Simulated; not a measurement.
**In: a closer look at a trial structure**

Aim: for this structure of In, get its elastic tensor and repeat the electronic structure at other levels of theory.

Computed with an electronic-structure code (DFT PBE, scalar-relativistic, plane waves, PAW, unless a step names another level, unless a step's input says otherwise).

1 further run of the same task is left out (set aside as unsound or not needed). Runs told in other sessions of the task aren't counted.

### 1 Starting point

It takes space group C2/m (No. 12, monoclinic). Conventional cell: a = 5.629 Å, b = 3.469 Å, c = 3.440 Å, α = 90.00°, β = 125.10°, γ = 90.00°. In (site symmetry 2/m) has 12 In at 3.31 to 3.47 Å in its first shell of neighbours.

Cell or atoms stand a little off a more symmetric structure (I4/mmm at a tolerance of 0.3 Å), so results at this geometry aren't those of that ideal crystal.

As a file:

```cif
data_structure
_symmetry_space_group_name_H-M 'C2/m'
_symmetry_Int_Tables_number 12
_cell_length_a 5.6286
_cell_length_b 3.4690
_cell_length_c 3.4396
_cell_angle_alpha 90.000
_cell_angle_beta 125.096
_cell_angle_gamma 90.000
_cell_volume 54.95
loop_
_atom_site_label
_atom_site_type_symbol
_atom_site_symmetry_multiplicity
_atom_site_Wyckoff_symbol
_atom_site_fract_x
_atom_site_fract_y
_atom_site_fract_z
_atom_site_occupancy
In1 In 2 a 0.00000 0.00000 0.00000 1
```

It is the end of an earlier relaxation with the same method, from a generated guess; it is a trial structure. At a tolerance of 0.05 Å it has space group C2/m (No. 12); it has 27.47 Å³/atom, an uncorrected energy of -0.00 eV/atom over the standard state and, on its mesh, gap none (metal).

### 2 Strained cells: the elastic tensor

Input file input.yaml:

```yaml
crystal:
  lattice:
    - [2.9239813498, -1.7432039318, -0.0530816669]
    - [2.9239813498, 1.7432039318, -0.0530816669]
    - [-2.3411378744, 0.0, 18.9656447064]
  atoms:
    - { symbol: In, position: [0.8571399534, 0.8571399534, 0.2857139745] }
    - { symbol: In, position: [0.285746941, 0.285746941, 0.4285759603] }
    - { symbol: In, position: [0.714253059, 0.714253059, 0.5714240397] }
    - { symbol: In, position: [0.1428600466, 0.1428600466, 0.7142860255] }
    - { symbol: In, position: [0.5714908415, 0.5714908415, 0.8571474303] }
    - { symbol: In, position: [0.0, 0.0, 0.0] }
    - { symbol: In, position: [0.4285091585, 0.4285091585, 0.1428525697] }
basis:
  ecutwfc: 420
kpoints:
  mp_grid: { grid: [12, 12, 2] }
hamiltonian:
  xc: pbe
scf:
  occupations: { method: fermi_dirac, width: 0.15 }
output:
  forces: true
  stress: true
  eigenvalues: true
elastic:
  mode: relaxed_ion
  amplitude: 0.005
  stencil: two_point
```

On the command line:

```bash
> dft run input.yaml --threads 4 --pin off --max-ram 8192MiB --backend cpu --events-out ev --progress --plain --runs-dir out
```

What it wrote, shortened:

```text
Warning: RAYON_NUM_THREADS=4 ignored (pool sized by the plan → 4); use --threads N
band count auto-derived: 60 (N_el = 91.0; filled up to band 46; 55 by the electrons, moments and atoms)
[...]
Pseudopotentials: kind: paw
Pseudopotential: In, paw, valence charge 13, recommended cutoff 420 eV (normal), In.paw
Functional definition: PBE
[...]
Crystal: 7 atoms, lattice volume = 192.906 Å³
Basis set: ecut = 420 eV, 3763 PW (Γ), exchange–correlation on 48×48×270 points (8 copies of the dense FFT grid, shifted against one another)
Bands: 60, of which v1, the nominal top of the filled ones, is band 46 counted from 1 (45 counted from 0)
Symmetry: 4 space group operations
Space group: C2/m (ITA 12), of the structure as read, at distance tolerance 5.8e-5 Å
k-points: 86 of 288
[...]
SCF iter   1: F=—  HF=-39185.042037 eV  |F-HF|=—  |Δ(HF+E_count)|=         —  Δρ=1.44e-3  dr2=2.00e-3  ethr=1.77e-3  ⟨swp⟩=8.5  Hψ=21367  notcnv=0  defer=11
[...]
relax step   1: F+E_penalty+E_count = -39185.03517426 eV  Δ(F+E_penalty+E_count) = +0.000e0 eV  max|allowed force component| = 2.854e-4 eV/Å  Δτ_max = 0.0000 Å  (11 SCF iters, accepted)
[...]
relax step   1: F+E_penalty+E_count = -39185.03449018 eV  Δ(F+E_penalty+E_count) = +0.000e0 eV  max|allowed force component| = 4.830e-5 eV/Å  Δτ_max = 0.0000 Å  (11 SCF iters, accepted)
[...]
  strain η (Voigt 33):  stress-route row diagonal C_33 = 46.63 GPa, energy-path curvature d²(F+E_count+ΔE)/dδ²/Ω₀ = 46.61 GPa
         δ    σ_33 (GPa)             F (eV)   n_scf  n_hpsi   n_pw
    -5.000e-3      -0.2441      -39185.0344483       3   50003   3780   relax 2 steps, max|allowed force component| 4.43e-5 eV/Å
     5.000e-3       0.2222      -39185.0344989       3   48560   3815   relax 1 steps, max|allowed force component| 4.73e-5 eV/Å
  strain η (Voigt 23):  stress-route row diagonal C_44 = 5.02 GPa, energy-path curvature d²(F+E_count+ΔE)/dδ²/Ω₀ = 5.01 GPa
         δ    σ_23 (GPa)             F (eV)   n_scf  n_hpsi   n_pw
    -5.000e-3      -0.0251      -39185.0350991       3   86568   3799   relax 1 steps, max|allowed force component| 4.99e-5 eV/Å
     5.000e-3       0.0251      -39185.0350991       3   86632   3799   relax 1 steps, max|allowed force component| 4.99e-5 eV/Å
  strain η (Voigt 13):  stress-route row diagonal C_55 = 7.17 GPa, energy-path curvature d²(F+E_count+ΔE)/dδ²/Ω₀ = 7.18 GPa
         δ    σ_13 (GPa)             F (eV)   n_scf  n_hpsi   n_pw
    -5.000e-3      -0.0336      -39185.0350765       3   50531   3798   relax 2 steps, max|allowed force component| 4.40e-5 eV/Å
     5.000e-3       0.0381      -39185.0350606       3   49605   3802   relax 1 steps, max|allowed force component| 4.72e-5 eV/Å
  strain η (Voigt 12):  stress-route row diagonal C_66 = 6.95 GPa, energy-path curvature d²(F+E_count+ΔE)/dδ²/Ω₀ = 6.95 GPa
         δ    σ_12 (GPa)             F (eV)   n_scf  n_hpsi   n_pw
    -5.000e-3      -0.0347      -39185.0350710       3   86861   3801   relax 1 steps, max|allowed force component| 4.99e-5 eV/Å
     5.000e-3       0.0347      -39185.0350710       3   86414   3801   relax 1 steps, max|allowed force component| 4.99e-5 eV/Å
```

It took 5 min on 4 threads of Arm Neoverse V2, shared host; peak memory 1.7 GiB.

### 3 The same geometry with r2SCAN

Input file input.yaml:

```yaml
crystal:
  lattice:
    - [2.9355321302, -1.734511418, -0.0519189861]
    - [2.9355321302, 1.734511418, -0.0519189861]
    - [-2.3435370491, 0.0, 18.9275117077]
  atoms:
    - { symbol: In, position: [0.8572279578, 0.8572279578, 0.2857160952] }
    - { symbol: In, position: [0.2861229235, 0.2861229235, 0.4285771194] }
    - { symbol: In, position: [0.7138770765, 0.7138770765, 0.5714228806] }
    - { symbol: In, position: [0.1427720422, 0.1427720422, 0.7142839048] }
    - { symbol: In, position: [0.5720077124, 0.5720077124, 0.8571542529] }
    - { symbol: In, position: [0.0, 0.0, 0.0] }
    - { symbol: In, position: [0.4279922876, 0.4279922876, 0.1428457471] }
basis:
  ecutwfc: 500
kpoints:
  mp_grid: { grid: [12, 12, 2] }
  band_path:
    path:
      - [[0.0, 0.0, 0.0], [-0.33900866, 0.33900866, 0.0]]
      - [[-0.66099134, -0.33900866, 0.0], [-0.5, -0.5, 0.0], [0.0, 0.0, 0.0], [-0.5, -0.5, 0.5], [-0.66483914, -0.33516086, 0.5]]
      - [[-0.33516086, 0.33516086, 0.5], [0.0, 0.0, 0.5], [0.0, 0.0, 0.0]]
      - [[-0.5, 0.0, 0.5], [0.0, 0.0, 0.0], [-0.5, 0.0, 0.0]]
    npoints: 14
hamiltonian:
  xc: r2scan
scf:
  occupations: { method: gaussian, width: 0.1 }
  n_extra_bands: 17
output:
  forces: true
  stress: true
  eigenvalues: true
  populations: true
  dos: { projected: true, de: 0.02, nscf_kmesh: { grid: [15, 15, 3] } }
  bader: true
```

On the command line:

```bash
> dft run input.yaml --threads 4 --pin off --max-ram 8192MiB --backend cpu --events-out ev --progress --plain --runs-dir out
```

What it wrote:

```text
Warning: RAYON_NUM_THREADS=4 ignored (pool sized by the plan → 4); use --threads N
scf.n_extra_bands = 17 over 46 filled bands (N_el = 91.0): the run solves 63 bands
Engine: dft, aarch64-unknown-linux-gnu
[... 1 set-up line as earlier in the session ...]
Pseudopotential: In, paw, valence charge 13, recommended cutoff 500 eV (meta_gga), In.paw
Functional definition: r2SCAN
  parameter k0 = 0.174
  parameter k1 = 0.065
  parameter a1 = 4.9479
  exchange = r2scan_x(k0 = k0, k1 = k1, a1 = a1)
  correlation = r2scan_c
Crystal: 7 atoms, lattice volume = 192.325 Å³
Basis set: ecut = 500 eV, 4899 PW (Γ), exchange–correlation on 100×100×576 points (64 copies of the dense FFT grid, shifted against one another)
Bands: 63, of which v1, the nominal top of the filled ones, is band 46 counted from 1 (45 counted from 0)
[... 2 set-up lines as earlier in the session ...]
k-points: 86 of 288
Non-local potential: In, projectors of the file, l = 0: 2, l = 1: 2, l = 2: 2, l = 3: 2
PAW form: soft (Blöchl's): semilocal exchange-correlation on the pseudo side does not see the compensation charge
PAW frozen core: In, regenerated for the run's functional (the file was generated under x = pbe(κ = 0.804, μ = 0.2195149727645171), c = pbe(β = 0.06672455060314922))
PAW one-centre angular grid: In, 590 points (default); XC on 289 of its mesh's 2783 points in the sphere
Initial density: superposition of atomic densities (neutral atoms: chi_scale 0, normalization atom), corrected by the library's trained network
Initial wavefunctions: pseudopotential atomic-orbital guess
Functional: x = r2scan, c = r2scan; τ floored in thin density (d = 2e-4 eV/Å³)
SCF iter   1: F=—  HF=-39282.675981 eV  |F-HF|=—  |Δ(HF+E_count)|=         —  Δρ=8.04e-3  dr2=6.56e-2  dr2_τ=7.44e-3  ethr=1.77e-3  ⟨swp⟩=6.7  Hψ=23899  notcnv=0  defer=156
preconditioner: auto → Kerker (q_TF=auto, 2.408 Å⁻¹)  [metal: Δε(μ)=0.011 eV  Ē_g=17.299 eV  σ=0.100 eV  W_gap=0.06  n_scr=56 (ndim 8)  ℏωp=25.5 eV  f_vac=0.000  D(μ)=2.35/eV (n_scr^D=8)]
SCF iter   2: F=—  HF=-39282.696459 eV  |F-HF|=—  |Δ(HF+E_count)|=   2.05e-2  Δρ=3.48e-3  dr2=1.21e-2  dr2_τ=5.77e-4  ethr=7.21e-5  ⟨swp⟩=2.2  Hψ=10382  notcnv=0  defer=855
SCF iter   3: F=—  HF=-39282.696564 eV  |F-HF|=—  |Δ(HF+E_count)|=   1.05e-4  Δρ=7.35e-4  dr2=6.92e-4  dr2_τ=1.31e-5  ethr=1.33e-5  ⟨swp⟩=2.5  Hψ=8449  notcnv=0  defer=855
SCF iter   4: F=—  HF=-39282.697119 eV  |F-HF|=—  |Δ(HF+E_count)|=   5.55e-4  Δρ=2.05e-4  dr2=8.85e-5  dr2_τ=1.09e-6  ethr=7.60e-7  ⟨swp⟩=2.3  Hψ=8508  notcnv=0  defer=855
SCF iter   5: F=—  HF=-39282.697268 eV  |F-HF|=—  |Δ(HF+E_count)|=   1.49e-4  Δρ=5.89e-5  dr2=6.59e-6  dr2_τ=1.04e-7  ethr=9.73e-8  ⟨swp⟩=2.0  Hψ=8442  notcnv=0  defer=855
SCF iter   6: F=—  HF=-39282.697275 eV  |F-HF|=—  |Δ(HF+E_count)|=   7.76e-6  Δρ=1.60e-5  dr2=4.25e-7  dr2_τ=4.04e-9  ethr=7.24e-9  ⟨swp⟩=2.4  Hψ=8498  notcnv=0  defer=855
SCF iter   7: F=-39282.697276 eV  HF=-39282.697276 eV  |F-HF|=4.55e-8  |Δ(HF+E_count)|=   4.75e-7  Δρ=4.54e-6  dr2=4.23e-8  dr2_τ=4.75e-10  ethr=1.10e-10  ⟨swp⟩=11.7  Hψ=26040  notcnv=0
SCF 1 converged in 7 iterations: F = -39282.697276 eV  dr2 = 4.23e-8
NSCF: frozen V_eff on 130 k-points
NSCF: frozen V_eff on 184 k-points
SCF converged after 7 iterations
Free energy (F): -39282.697276 eV
Harris-Foulkes:  -39282.697276 eV  (|F-HF|=4.55e-8)
Internal energy: -39282.685412 eV  (E = F + TS)
E sigma→0 (E₀):  -39282.691344 eV
Entropy (-TS):   -0.011864 eV (-1.695 meV/atom)
Fermi energy:    9.549406 eV
--- Per-component energies (eV) ---
  E_band       = -272.877626
  E_kinetic    = 1684.792253
  E_local      = -7751.542359  (includes V_loc(G=0)·N_el)
  E_nonlocal   = 2565.781857
  E_hartree    = 3040.624959
  E_xc         = -1408.846741
  E_vxc        = -750.985414  (∫ρ·V_xc dr)
  E_paw        = -29269.632180  (= ΣΔE_a)
  E_vpaw       = -2155.721362  (= ΣTr[D̂ρ^β])
  E_aug_tail   = 0.000053  (compensation charges beyond the density's cutoff)
  E_vtau       = 53.547920  (kinetic-family band-sum trace: ∫τ·v_τ [+ j·A + Jᵃ·Aᵃ] dr)
  E_ewald      = -8150.622075
  E_core_change = 6.758821  (= ΣΔE_core)
  E_smearing   = -0.011864  (= −TS)
  E_closure    = -0.000000  (closes the sum)
  Σ components = -39282.697276   (vs F -39282.697276, Δ=0.00e0)
--- Forces (eV/Å), atoms counted from 1 ---
  atom   1  In    -0.00014184     0.00000000    -0.00012303
  atom   2  In    -0.00047658     0.00000000     0.00004069
  atom   3  In     0.00047658     0.00000000    -0.00004069
  atom   4  In     0.00014184     0.00000000     0.00012303
  atom   5  In    -0.00055360     0.00000000    -0.00012092
  atom   6  In     0.00000000     0.00000000     0.00000000
  atom   7  In     0.00055360     0.00000000     0.00012092
  max |Σ_I F_I| component: 0.00e0 eV/Å
--- Stress (GPa, compression-positive) ---
       -1.483223      -0.000000       0.016503
       -0.000000      -1.742701       0.000000
        0.016502       0.000000      -1.897456
  P = ⅓ Tr σ = -1.7078 GPa (-17.078 kbar)
--- Band table (eV; the first three rows and the last of 86) ---
  k-point 0: bands = ["-5.7426", "-5.7426", "-5.7248", "-5.7200", "-5.7058", "-5.7057", "-5.6982", "-5.6982", "-5.6956", "-5.6946", "-5.6801", "-5.6799", "-5.6696", "-5.6696", "-5.6598", "-5.6598", "-5.6348", "-5.6342", "-5.6341", "-5.6338", "-5.6331", "-5.5701", "-5.5692", "-5.5679", "-5.5132", "-5.5123", "-5.5006", "-5.4857", "-5.4857", "-5.4799", "-5.4798", "-5.4167", "-5.4165", "-5.3675", "-5.3675", "-0.1527", "0.3254", "0.3262", "1.7895", "1.7896", "4.2433", "4.2435", "7.7943", "7.7944", "12.1184", "12.1184", "17.1702", "17.1712", "17.2231", "17.2238", "17.9899", "17.9908", "18.0662", "18.0672", "18.4451", "18.4459", "19.1399", "19.1508", "19.2751", "19.2843", "19.6346", "20.2448", "20.6811"]
  k-point 1: bands = ["-5.7489", "-5.7262", "-5.7261", "-5.7119", "-5.7118", "-5.7114", "-5.7114", "-5.7029", "-5.6913", "-5.6912", "-5.6856", "-5.6856", "-5.6645", "-5.6613", "-5.6613", "-5.6478", "-5.6475", "-5.6341", "-5.6340", "-5.6302", "-5.6302", "-5.5701", "-5.5700", "-5.5415", "-5.5414", "-5.5115", "-5.5114", "-5.5046", "-5.5045", "-5.4478", "-5.4468", "-5.4152", "-5.4144", "-5.4052", "-5.3503", "-0.0338", "-0.0337", "0.9320", "0.9320", "2.8976", "2.8983", "5.5053", "6.2964", "9.8448", "9.8455", "14.5783", "14.5783", "17.1213", "17.5179", "17.5247", "18.0195", "18.2046", "18.2130", "18.5938", "18.5947", "18.7680", "18.7689", "19.4863", "19.4879", "19.6821", "19.6824", "19.9304", "19.9317"]
  k-point 2: bands = ["-5.7345", "-5.7298", "-5.7290", "-5.7261", "-5.7207", "-5.7103", "-5.7027", "-5.7024", "-5.6967", "-5.6948", "-5.6650", "-5.6619", "-5.6609", "-5.6531", "-5.6498", "-5.6483", "-5.6353", "-5.6252", "-5.6241", "-5.6198", "-5.6082", "-5.5857", "-5.5692", "-5.5635", "-5.5225", "-5.5160", "-5.5120", "-5.5006", "-5.4992", "-5.4598", "-5.4494", "-5.4317", "-5.4236", "-5.3766", "-5.3760", "-0.0197", "0.4235", "0.4969", "1.8512", "1.9998", "4.2654", "4.4830", "7.7824", "8.0724", "12.0501", "12.4100", "15.7536", "16.0627", "16.2850", "17.0320", "17.0464", "17.0517", "17.1684", "17.5681", "17.7038", "17.8485", "17.8840", "18.7912", "18.9280", "19.1499", "19.2194", "19.8336", "20.0406"]
  k-point 85: bands = ["-5.8611", "-5.8611", "-5.7906", "-5.7905", "-5.7757", "-5.7757", "-5.7573", "-5.7392", "-5.7203", "-5.7202", "-5.6901", "-5.6901", "-5.6692", "-5.6688", "-5.6427", "-5.6419", "-5.6260", "-5.5092", "-5.5092", "-5.4706", "-5.4705", "-5.4692", "-5.4683", "-5.4164", "-5.4163", "-5.3981", "-5.3962", "-5.3961", "-5.3959", "-5.3930", "-5.3930", "-5.3634", "-5.3633", "-5.3500", "-5.3499", "4.7243", "4.7294", "4.7803", "5.2904", "5.2909", "6.0959", "6.7753", "6.7754", "7.1034", "7.1047", "9.1851", "9.1855", "9.2914", "9.2916", "12.4805", "12.4825", "12.7796", "12.7807", "13.1510", "13.1511", "14.2573", "14.2574", "16.2089", "16.2097", "16.4729", "16.4819", "16.6569", "16.6570"]
--- Löwdin populations: 7 sites ---
  site symbol       q [e]
     0     In     12.9800
     1     In     12.9800
     2     In     12.9800
     3     In     12.9800
     4     In     12.9800
     5     In     12.9800
     6     In     12.9800
  spilling = 0.001539 (of n_electrons = 91.000000)
--- Bader charges: 7 sites ---
  site symbol  charge [e]  shift [e]
     0     In      0.0000     0.0000
     1     In      0.0000     0.0000
     2     In      0.0000     0.0000
     3     In      0.0000     0.0000
     4     In      0.0000     0.0000
     5     In     -0.0001     0.0000
     6     In      0.0000     0.0000
  estimated error of the sums over rays = 1.2e-4 e
```

Wall time 79 s (4 threads of Arm Neoverse V2, shared host); peak memory 2.1 GiB.

By site:

| atom | Löwdin electrons | Bader charge (e) | Bader volume (Å³) |
| --- | --- | --- | --- |
| In1 | 12.98 | +0.00 | 27.5 |
| In2 | 12.98 | -0.00 | 27.5 |
| In3 | 12.98 | -0.00 | 27.5 |
| In4 | 12.98 | +0.00 | 27.5 |
| In5 | 12.98 | +0.00 | 27.5 |
| In6 | 12.98 | -0.00 | 27.5 |
| In7 | 12.98 | +0.00 | 27.5 |

bands.tsv at the labelled points (eV, zero at the Fermi level; the bands nearest the Fermi level):

```tsv
point	band 41	band 42	band 43	band 44	band 45	band 46	band 47	band 48
Γ	-5.31	-5.31	-1.75	-1.75	2.57	2.57	7.62	7.62
C	-3.04	-3.04	-1.59	-1.59	-1.53	-1.53	-0.82	-0.82
C2	-3.04	-3.04	-1.59	-1.59	-1.53	-1.53	-0.82	-0.82
Y2	-3.63	-3.17	-3.17	-1.88	-1.45	-1.44	-1.44	0.63
Γ	-5.31	-5.31	-1.75	-1.75	2.57	2.57	7.62	7.62
M2	-3.45	-2.77	-2.77	-2.45	-2.44	-0.36	-0.36	-0.26
D	-3.10	-3.10	-1.77	-1.57	-1.57	-0.85	-0.85	-0.84
D2	-3.10	-3.10	-1.77	-1.57	-1.57	-0.85	-0.85	-0.84
A	-6.65	-4.04	-3.25	0.29	0.30	5.03	5.03	7.57
Γ	-5.31	-5.31	-1.75	-1.75	2.57	2.57	7.62	7.62
L2	-3.44	-3.44	-3.39	-2.06	-2.06	-1.31	-1.31	0.33
Γ	-5.31	-5.31	-1.75	-1.75	2.57	2.57	7.62	7.62
V2	-4.16	-2.97	-2.97	-2.50	-2.47	-0.90	-0.90	0.00
```

States per cell in windows of 1 eV, from dos.tsv and pdos.tsv (zero at the Fermi level):

| from | to | total | In 5s | In 5p |
| --- | --- | --- | --- | --- |
| -8 | -7 | 1.56 | 0.73 | 0.82 |
| -7 | -6 | 1.88 | 0.85 | 1.01 |
| -6 | -5 | 2.34 | 1.13 | 1.18 |
| -5 | -4 | 2.70 | 1.51 | 1.15 |
| -4 | -3 | 2.35 | 1.35 | 0.97 |
| -3 | -2 | 2.58 | 1.21 | 1.34 |
| -2 | -1 | 2.74 | 0.66 | 2.03 |
| -1 | 0 | 3.25 | 0.90 | 2.29 |
| 0 | 1 | 3.29 | 0.92 | 2.28 |
| 1 | 2 | 3.46 | 0.84 | 2.48 |
| 2 | 3 | 3.74 | 0.71 | 2.82 |
| 3 | 4 | 4.39 | 0.59 | 3.49 |
| 4 | 5 | 4.52 | 0.45 | 3.68 |

The solved bands begin to run out at 5.6 eV, so nothing above is shown.

Below -8 eV lie 72 or so more states.

### 4 Changing settings: ecutwfc 700 eV, occupations.method methfessel_paxton, occupations.width 0.005

Input file input.yaml:

```yaml
crystal:
  lattice:
    - [2.9355321302, -1.734511418, -0.0519189861]
    - [2.9355321302, 1.734511418, -0.0519189861]
    - [-2.3435370491, 0.0, 18.9275117077]
  atoms:
    - { symbol: In, position: [0.8572279578, 0.8572279578, 0.2857160952] }
    - { symbol: In, position: [0.2861229235, 0.2861229235, 0.4285771194] }
    - { symbol: In, position: [0.7138770765, 0.7138770765, 0.5714228806] }
    - { symbol: In, position: [0.1427720422, 0.1427720422, 0.7142839048] }
    - { symbol: In, position: [0.5720077124, 0.5720077124, 0.8571542529] }
    - { symbol: In, position: [0.0, 0.0, 0.0] }
    - { symbol: In, position: [0.4279922876, 0.4279922876, 0.1428457471] }
basis:
  ecutwfc: "700 eV"
kpoints:
  mp_grid: { grid: [12, 12, 2] }
hamiltonian:
  xc: r2scan
scf:
  occupations: { method: methfessel_paxton, width: 0.005 }
output:
  forces: true
  eigenvalues: true
  stress: true
```

On the command line:

```bash
> dft run input.yaml --threads 4 --pin off --max-ram 8192MiB --backend cpu --events-out ev --progress --plain --runs-dir out
```

What it wrote, shortened:

```text
Warning: RAYON_NUM_THREADS=4 ignored (pool sized by the plan → 4); use --threads N
[...]
[... 3 set-up lines as earlier in the session ...]
[...]
Crystal: 7 atoms, lattice volume = 192.325 Å³
Basis set: ecut = 700 eV, 8129 PW (Γ), exchange–correlation on 120×120×720 points (64 copies of the dense FFT grid, shifted against one another)
Bands: 55, of which v1, the nominal top of the filled ones, is band 46 counted from 1 (45 counted from 0)
[... 2 set-up lines as earlier in the session ...]
k-points: 86 of 288
[...]
SCF iter   1: F=—  HF=-39282.672129 eV  |F-HF|=—  |Δ(HF+E_count)|=         —  Δρ=7.92e-3  dr2=6.34e-2  dr2_τ=7.93e-3  ethr=1.77e-3  ⟨swp⟩=6.7  Hψ=20113  notcnv=0  defer=1
[...]
Free energy (F): -39282.694822 eV
[...]
E sigma→0 (E₀):  -39282.694822 eV
Entropy (-TS):   -0.000003 eV (-0.000 meV/atom)
Fermi energy:    9.542085 eV
[...]
--- Forces (eV/Å), atoms counted from 1 ---
  atom   1  In    -0.00013697     0.00000000    -0.00008453
  atom   2  In    -0.00048005     0.00000000     0.00012046
  atom   3  In     0.00048005     0.00000000    -0.00012046
  atom   4  In     0.00013697     0.00000000     0.00008453
  atom   5  In    -0.00055948     0.00000000    -0.00002711
  atom   6  In     0.00000000     0.00000000     0.00000000
  atom   7  In     0.00055948     0.00000000     0.00002711
[...]
--- Stress (GPa, compression-positive) ---
       -1.450508      -0.000000      -0.026113
       -0.000000      -1.917041       0.000000
       -0.026113       0.000000      -1.829988
  P = ⅓ Tr σ = -1.7325 GPa (-17.325 kbar)
--- Band table (eV; the first three rows and the last of 86) ---
[...]
```

Wall time 35 s (4 threads of Arm Neoverse V2, shared host); peak memory 2.1 GiB.

| run | ending | energy change | pressure (GPa) | gap (eV) | force (eV/Å) | cycles | time |
| --- | --- | --- | --- | --- | --- | --- | --- |
| step 3 | converged | 0 | -1.7 | 0.00 | 0.00 | 7 | 79 s |
| variant | converged | -0.5 meV/atom (σ→0) | -1.7 | 0.00 | 0.00 | 7 | 35 s |

Changing the cutoff and smearing leaves the energy as it was (-0.5 meV/atom).

### 5 The levels side by side

| level | gap (eV) | pressure (GPa) | CPU time | against the first |
| --- | --- | --- | --- | --- |
| PBE | 0.00 | 0.0 | 3.1 min | × 1 |
| r2SCAN | 0.00 | -1.7 | 5.2 min | × 1.7 |

All at the geometry relaxed with the first.

### 6 Outcome

| quantity | value |
| --- | --- |
| C11, C12, C44 (relaxed-ion) | 45, 27, 5 GPa |
| C33, C13, C66 (relaxed-ion) | 47, 31, 7 GPa |
| gap (r2SCAN) | none (metal) |
| states at the Fermi level (r2SCAN) | 3.43 per eV per cell |
| Bader charges (r2SCAN) | In -0.00 to +0.00 e |

Stability against strain is too close to call: the least eigenvalue, -1.8 GPa, is small, and the k mesh of this metal was not tested. All levels find a metal. At this fixed cell r2SCAN gives -1.7 GPa, so it would relax to a smaller volume.
